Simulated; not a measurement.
# NbInI2: a trial structure relaxed

The task: take a trial cell of NbInI2 to zero force and stress.

Program: an electronic-structure code. Level of theory: DFT PBE, scalar-relativistic, plane waves, PAW. These are calculated values, not measurements.

### 1 Starting point

Symmetry: R-3m, No. 166, trigonal system. Conventional cell: a = 4.239 Å, b = 4.239 Å, c = 20.944 Å, α = 90.00°, β = 90.00°, γ = 120.00°. Nb (site symmetry -3m) is surrounded by 6 I at 2.96 Å. In (site symmetry -3m) has 6 I at 3.06 Å as nearest neighbours. I (site symmetry 3m) has 3 Nb at 2.96 Å and 3 In at 3.06 Å as nearest neighbours.

Coordinates:

```cif
data_structure
_symmetry_space_group_name_H-M 'P 1'
_symmetry_Int_Tables_number 1
_cell_length_a 7.3979
_cell_length_b 7.3979
_cell_length_c 7.3979
_cell_angle_alpha 33.298
_cell_angle_beta 33.298
_cell_angle_gamma 33.298
_cell_volume 108.65
loop_
_atom_site_label
_atom_site_type_symbol
_atom_site_fract_x
_atom_site_fract_y
_atom_site_fract_z
_atom_site_occupancy
Nb1 Nb 0.00000 0.00000 0.00000 1
In1 In 0.50000 0.50000 0.50000 1
I1 I 0.74581 0.74581 0.74581 1
I2 I 0.25419 0.25419 0.25419 1
```

Recipe of the guess: close-packed metal layers stacked AB|C, with sites between them filled layer by layer (R-3m, No. 166). Lengths come from tabulated atomic sizes and are only a guess.

### 2 A first look at the guess

Input file input.yaml:

```yaml
crystal:
  lattice:
    - [2.1195346, 1.22371387, 6.98136594]
    - [-2.1195346, 1.22371387, 6.98136594]
    - [0.0, -2.44742774, 6.98136594]
  atoms:
    - { symbol: Nb, position: [0.0, 0.0, 0.0] }
    - { symbol: In, position: [0.5, 0.5, 0.5] }
    - { symbol: I, position: [0.74580788, 0.74580788, 0.74580788] }
    - { symbol: I, position: [0.25419212, 0.25419212, 0.25419212] }
basis:
  ecutwfc: 420
kpoints:
  mp_grid: { grid: [6, 6, 6] }
hamiltonian:
  xc: pbe
scf:
  occupations: { method: gaussian, width: 0.1 }
  lower_state_search: "off"
output:
  forces: true
  stress: true
  eigenvalues: true
```

Started as:

```bash
$ dft run input.yaml --threads 1 --pin off --max-ram 2560MiB --backend cpu --events-out ev --progress --plain --runs-dir out
```

The program printed, cut to the lines that bear on the results:

```text
Warning: RAYON_NUM_THREADS=1 ignored (pool sized by the plan → 1); use --threads N
[...]
Pseudopotentials: kind: paw
Pseudopotential: Nb, paw, valence charge 13, recommended cutoff 420 eV (normal), Nb.paw
Pseudopotential: In, paw, valence charge 13, recommended cutoff 420 eV (normal), In.paw
Pseudopotential: I, paw, valence charge 17, recommended cutoff 420 eV (normal), I.paw
Functional definition: PBE
[...]
Crystal: 4 atoms, lattice volume = 108.646 Å³
Basis set: ecut = 420 eV, 2123 PW (Γ), FFT grids on a1−a3, a2−a3, a3, exchange–correlation on 60×60×100 points (8 copies of the dense FFT grid, shifted against one another)
Bands: 36, of which v1, the nominal top of the filled ones, is band 30 counted from 1 (29 counted from 0)
[...]
SCF converged after 8 iterations
Free energy (F): -25173.544410 eV
[...]
E sigma→0 (E₀):  -25173.527642 eV
Entropy (-TS):   -0.033536 eV (-8.384 meV/atom)
Fermi energy:    12.606234 eV
[...]
--- Forces (eV/Å), atoms counted from 1 ---
  atom   1  Nb     0.00000000     0.00000000     0.00000000
  atom   2  In    -0.00000000    -0.00000000     0.00000000
  atom   3  I     -0.00000000    -0.00000000    -1.53013516
  atom   4  I      0.00000000     0.00000000     1.53013516
[...]
--- Stress (GPa, compression-positive) ---
        4.031363      -0.000000       0.000000
       -0.000000       4.031363       0.000000
        0.000000       0.000000       6.345953
  P = ⅓ Tr σ = 4.8029 GPa (48.029 kbar)
--- Band table (eV; the first three rows and the last of 32) ---
[...]
```

Wall time 5.9 s (1 thread of Arm Neoverse V2, shared host); peak memory 0.42 GiB.

Read-out: pressure 4.8 GPa, largest force 1.53 eV/Å, gap on this mesh none (metal). A cheap, loose relaxation comes first.

(Continued in part 2 of 4.)
